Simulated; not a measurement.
# Sn3C (ordered alloy on diamond lattice): testing the settings of Wannier runs

Which of these Wannier inputs for Sn3C (ordered alloy on diamond lattice) end well? Each is run as it stands.

Computed with an electronic-structure code (plane waves, PAW; the settings change from run to run, as each input shows, unless a step's input says otherwise).

2 further runs of the same task are left out: 2 that didn't finish. Runs told in other sessions of the task aren't counted.

### Step 1. Starting point

It takes space group R3m (No. 160, trigonal). The conventional cell has a = 3.978 Å, b = 3.978 Å, c = 21.678 Å, α = 90.00°, β = 90.00°, γ = 120.00°. C (site symmetry 3m) is surrounded by 4 Sn at 2.20 to 2.37 Å. Sn (site symmetry 3m) has 4 Sn at 2.76 to 2.90 Å in its first shell of neighbours. Sn (site symmetry 3m) has 3 C at 2.37 Å in its first shell of neighbours. Around Sn (site symmetry 3m) lie 1 C at 2.20 Å.

As a file:

```
C Sn
1.0
     1.98893    1.14831    7.22616
    -1.98893    1.14831    7.22616
     0.00000   -2.29661    7.22616
C Sn
1 3
Direct
  0.99938 0.99938 0.99938
  0.49341 0.49341 0.49341
  0.35948 0.35948 0.35948
  0.89773 0.89773 0.89773
```

Cell and atoms come from an earlier r2SCAN relaxation. No run includes spin-orbit coupling, which matters for Sn.

### Step 2. Try 1

input.yaml

```yaml
crystal:
  lattice:
    - [1.9889269004, 1.1483074813, 7.226163143]
    - [-1.9889269004, 1.1483074813, 7.226163143]
    - [0.0, -2.2966149628, 7.2261631429]
  atoms:
    - { symbol: C, position: [0.9993786089, -0.0006213911, -0.0006213911] }
    - { symbol: Sn, position: [0.4934145479, 0.4934145479, 0.4934145479] }
    - { symbol: Sn, position: [0.3594778857, 0.3594778857, 0.3594778857] }
    - { symbol: Sn, position: [0.8977289575, 0.8977289575, 0.8977289575] }
kpoints:
  mp_grid: { grid: [6, 6, 6] }
  band_path:
    path:
      - [[0.0, 0.0, 0.0], [-0.5, -0.5, -0.5], [-0.5, -0.1835015303839, -0.8164984696161]]
      - [[-0.1835015303839, 0.1835015303839, -0.5], [-1.672291905589e-16, -6.121070117683e-17, -0.5], [0.0, 0.0, 0.0], [-2.273511131427e-16, 0.3417507651919, -0.3417507651919]]
      - [[-0.3417507651919, 5.681335164806e-17, -0.6582492348081], [-0.5, 3.104281473539e-17, -0.5], [0.0, 0.0, 0.0]]
    npoints: 10
hamiltonian:
  xc: pbe
scf:
  occupations: { method: fermi_dirac, width: 0.02 }
  n_extra_bands: 6
output:
  forces: false
  stress: false
  eigenvalues: true
  wannier:
    kmesh: [1, 1, 1]
    projections: [{ species: Sn, l: s, shell: 5 }, { species: C, l: p, shell: 2 }]
    minimise: true
    write_hr: true
    conv_tol: 1.0e-08
    max_iter: 1000
    disentanglement: { window: [0.84, 22.84], frozen_window: [7.84, 11.64] }
  write_density: true
  write_potential: true
  elf: true
  volumetric_format: npy
```

On the command line:

```bash
> dft run input.yaml --threads 4 --pin off --max-ram 3686MiB --backend cpu --events-out ev --progress --plain --runs-dir out
```

The log of the run, cut to the lines that bear on the results:

```text
Warning: RAYON_NUM_THREADS=4 ignored (pool sized by the plan → 4); use --threads N
[...]
scf.n_extra_bands = 6 over 23 filled bands (N_el = 46.0): the run solves 29 bands
[...]
Pseudopotentials: kind: paw
Pseudopotential: C, paw, valence charge 4, recommended cutoff 420 eV (normal), C.paw
Pseudopotential: Sn, paw, valence charge 14, recommended cutoff 420 eV (normal), Sn.paw
Functional definition: PBE
[...]
Crystal: 4 atoms, lattice volume = 99.023 Å³
Basis set: ecut = 420 eV, 1981 PW (Γ), FFT grids on a1−a2, a2, −a2+a3
Bands: 29, of which v1, the nominal top of the filled ones, is band 23 counted from 1 (22 counted from 0)
Symmetry: 6 space group operations
Space group: R3m (ITA 160), of the structure as read, at distance tolerance 4.6e-5 Å
k-points: 32 of 216 (time reversal used)
[...]
SCF iter   1: F=—  HF=-18320.451441 eV  |F-HF|=—  |Δ(HF+E_count)|=         —  Δρ=2.98e-3  dr2=2.07e-2  ethr=1.77e-3  ⟨swp⟩=7.1  Hψ=4444  notcnv=0
[...]
SCF iter   7: F=-18320.446458 eV  HF=-18320.446458 eV  |F-HF|=3.09e-9  |Δ(HF+E_count)|=   8.22e-8  Δρ=2.50e-6  dr2=6.41e-9  ethr=2.17e-10  ⟨swp⟩=7.6  Hψ=3088  notcnv=0
[...]
NSCF: frozen V_eff on 73 k-points
NSCF: frozen V_eff on 1 k-points
NSCF: frozen V_eff on 1 k-points
NSCF: frozen V_eff on 1 k-points
NSCF: frozen V_eff on 1 k-points
SCF converged after 7 iterations
Free energy (F): -18320.446458 eV
[...]
E sigma→0 (E₀):  -18320.445873 eV
Entropy (-TS):   -0.001171 eV (-0.293 meV/atom)
Fermi energy:    9.496616 eV
[...]
--- Band table (eV; the first three rows and the last of 32) ---
[...]
Wannier search: line search 1 of at most 1000: gauge-dependent spread (as the search counts it) 0.9140327 Å², largest recent change 3.2e0 Å² and fall left 7.6e-2 Å² against conv_tol 1.0e-8 Å², 0 stops escaped
WARN: <dir> 6 periodic images of 4 elements of H(R) lie 4.88e-4 to 1.95e-3 Å beyond their element's nearest image, near the 9.77e-4 Å window within which an element is shared among its images; whether they share it moves the interpolated H(k) by 3.1e0 eV (Frobenius norm, root mean square [...]
```

It took 4.5 s on 4 threads of Arm Neoverse V2, shared host; peak memory 0.43 GiB.

The windows are typed on the program's own energy scale, on which the last band filled by count tops at 10.89 eV (the bands overlap, so it is not filled everywhere).

The head of wannier.spreads.toml:

```toml
omega_i_ang2 = 6.803953382995582
omega_d_ang2 = 0.09850323084755268
omega_od_ang2 = 0.4986621525062831
omega_total_ang2 = 7.401118766349418
least_projectability = 0.002118646473306643
b_vectors_match_mmn = true
n_iter = 34
converged = true
rejected_fitted_steps = 1
dis_converged = true
dis_n_iter = 68
dis_n_moved = 0
```

The functions (centres in Å, on-site energies from the highest level of the last filled band):

```
n       x       y       z  spread (Å²)  on-site (eV)  nearest atoms  distance (Å)
1   0.012  -0.009  10.328        1.244        -2.691            Sn2          0.37
2  -0.002   0.001   8.490        1.200        -3.458            Sn3          0.70
3  -0.001   0.001  20.919        1.420        -3.496             C1          0.75
4   1.989   1.148   7.499        0.910        -1.152             C1          0.29
5   2.738   1.744   4.138        1.312         0.028            Sn4          1.29
6   1.983   0.048   4.128        1.315         0.028            Sn2          1.37
```

Along the path each interpolated band stays within 1.59, 1.24, 1.07, 0.93, 0.92, 0.76 eV of the nearest computed level, from the lowest band up; bands outside the frozen window needn't match, and between the mesh's points a coarse mesh lets the others stray too.

Misses of an eV or more mean that the model does not follow those bands.

The least projectability is 0.00: some state is hardly reached by the trial orbitals.

**Diagnosis.** The run ends without an error, but its result can't be used. The Wannier mesh is a single point. Cure: use at least a few divisions an axis.

### Step 3. Try 2

Edit input.yaml of step 2 so:

```diff
@@ -28,4 +28,4 @@
   wannier:
-    kmesh: [1, 1, 1]
-    projections: [{ species: Sn, l: s, shell: 5 }, { species: C, l: p, shell: 2 }]
+    kmesh: [6, 6, 6]
+    projections: [{ species: C, l: s, shell: 2 }, { species: C, l: p, shell: 2 }]
     minimise: true
@@ -34,6 +34,2 @@
     max_iter: 1000
-    disentanglement: { window: [0.84, 22.84], frozen_window: [7.84, 11.64] }
-  write_density: true
-  write_potential: true
-  elf: true
-  volumetric_format: npy
+    disentanglement: { window: [-11.41, 23.19] }
```

On the command line:

```bash
> dft run input.yaml --threads 4 --pin off --max-ram 3686MiB --backend cpu --events-out ev --progress --plain --runs-dir out
```

The log of the run, cut to the lines that bear on the results:

```text
Warning: RAYON_NUM_THREADS=4 ignored (pool sized by the plan → 4); use --threads N
[...]
scf.n_extra_bands = 6 over 23 filled bands (N_el = 46.0): the run solves 29 bands
[...]
[... 4 set-up lines as earlier in the session ...]
[...]
Crystal: 4 atoms, lattice volume = 99.023 Å³
Basis set: ecut = 420 eV, 1981 PW (Γ), FFT grids on a1−a3, a2−a3, a3
Bands: 29, of which v1, the nominal top of the filled ones, is band 23 counted from 1 (22 counted from 0)
[... 2 set-up lines as earlier in the session ...]
k-points: 32 of 216 (time reversal used)
[...]
SCF iter   1: F=—  HF=-18320.451421 eV  |F-HF|=—  |Δ(HF+E_count)|=         —  Δρ=2.97e-3  dr2=2.06e-2  ethr=1.77e-3  ⟨swp⟩=7.1  Hψ=4477  notcnv=0
[...]
WARN: eigensolver did not converge in 6 slots of this pass, the one above among them; of largest residual over every band (k=29): 1 band(s) unlocked (lowest unlocked band 28, counted from 0; max residual 2.76e-4 eV among the unlocked bands, 2.76e-4 eV over every band); of lowest unlocked [...]
NSCF: frozen V_eff on 34 k-points
the Wannier pass solved 34 of the 216 points of its mesh, and has the states at the others by symmetry: states obtained by the crystal's operations at points that were solved too leave a residual of 2.15e-13 eV (read by the count's bands and the next), within 5.56e-6 eV
NSCF: frozen V_eff on 34 k-points
the Wannier pass solved 34 of the 216 points of its mesh, and has the states at the others by symmetry: states obtained by the crystal's operations at points that were solved too leave a residual of 2.60e-13 eV (read by the count's bands and the next), within 5.56e-6 eV
SCF converged after 7 iterations
Free energy (F): -18320.446458 eV
[...]
E sigma→0 (E₀):  -18320.445873 eV
Entropy (-TS):   -0.001171 eV (-0.293 meV/atom)
Fermi energy:    9.496616 eV
[...]
--- Band table (eV; the first three rows and the last of 32) ---
[...]
Wannier search: line search 1 of at most 1000: gauge-dependent spread (as the search counts it) 1.4142636 Å², largest recent change 1.7e-2 Å² and fall left 4.6e-5 Å² against conv_tol 1.0e-8 Å², 0 stops escaped
```

Run time: 19 s. Hardware: 4 threads of Arm Neoverse V2, shared host; peak memory 0.68 GiB.

The run ended, but the log doubts its result. The cause: the eigensolver left some bands unconverged. The analysis is set aside.

### Step 4. How the runs ended

```tsv
try	settings	ended	result	fault	time
1	PBE, 6 functions, 1×1×1, window 0.84 to 22.84 eV, frozen 7.84 to 11.64 eV	converged	spread 7.40 Å²	the Wannier mesh is a single point	4.5 s
2	PBE, 4 functions, 6×6×6, window -11.41 to 23.19 eV	ended with warnings		the eigensolver left some bands unconverged	19 s
```

In words: 1 converged, 1 ended with warnings. These values shouldn't be quoted for the material: the settings weren't chosen for accuracy.
